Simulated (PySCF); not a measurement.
# CH3BNS: the cost of one run

Programs: PySCF 2.14.0. All values are calculated, for the isolated system unless a continuum is named. Atoms count from 0, parts from 1.

### Step 1. The system as given

7 atoms, charge -1, multiplicity 1; geometry: GFN1-xTB. Parts: 1 = atoms 0–3, `B`, charge 0; 2 = atoms 4–6, `N#C[S-]`, charge -1. In the given geometry B0 and N6 of different parts are bonded (1.53 Å), so values for the parts refer to these atom groups.

### Step 2. Relaxing the molecule at PBE0-D3(BJ)/def2-SVPD

The job: settings as JSON, then the geometry in Å.

```
{"job": {"xc": "PBE0", "basis": "def2-SVPD", "d3": "d3bj", "grid": 2, "kind": "geom", "shake": 0.01}, "charge": -1, "multiplicity": 1, "parts": [{"atoms": "0-3", "charge": 0, "multiplicity": 1}, {"atoms": "4-6", "charge": -1, "multiplicity": 1}]}
B     -0.007073    -0.641133     0.107145
H     -0.656020    -0.481447    -0.936346
H     -0.621294    -0.089433     1.028890
H      1.145118    -0.198284    -0.010605
S      0.248300    -4.871964     0.899318
C      0.137485    -3.290262     0.614518
N      0.065255    -2.144572     0.401749
```

Run with:

```bash
OMP_NUM_THREADS=1 python cluster_run.py task.json out
```

One launch serves the whole session: the jobs run in the order shown.

**Question.** How long does this first job take on 1 thread of Intel Xeon 6975P-C, shared host, and how much memory does it need?

About 12 s, with a peak of 0.51 GiB.
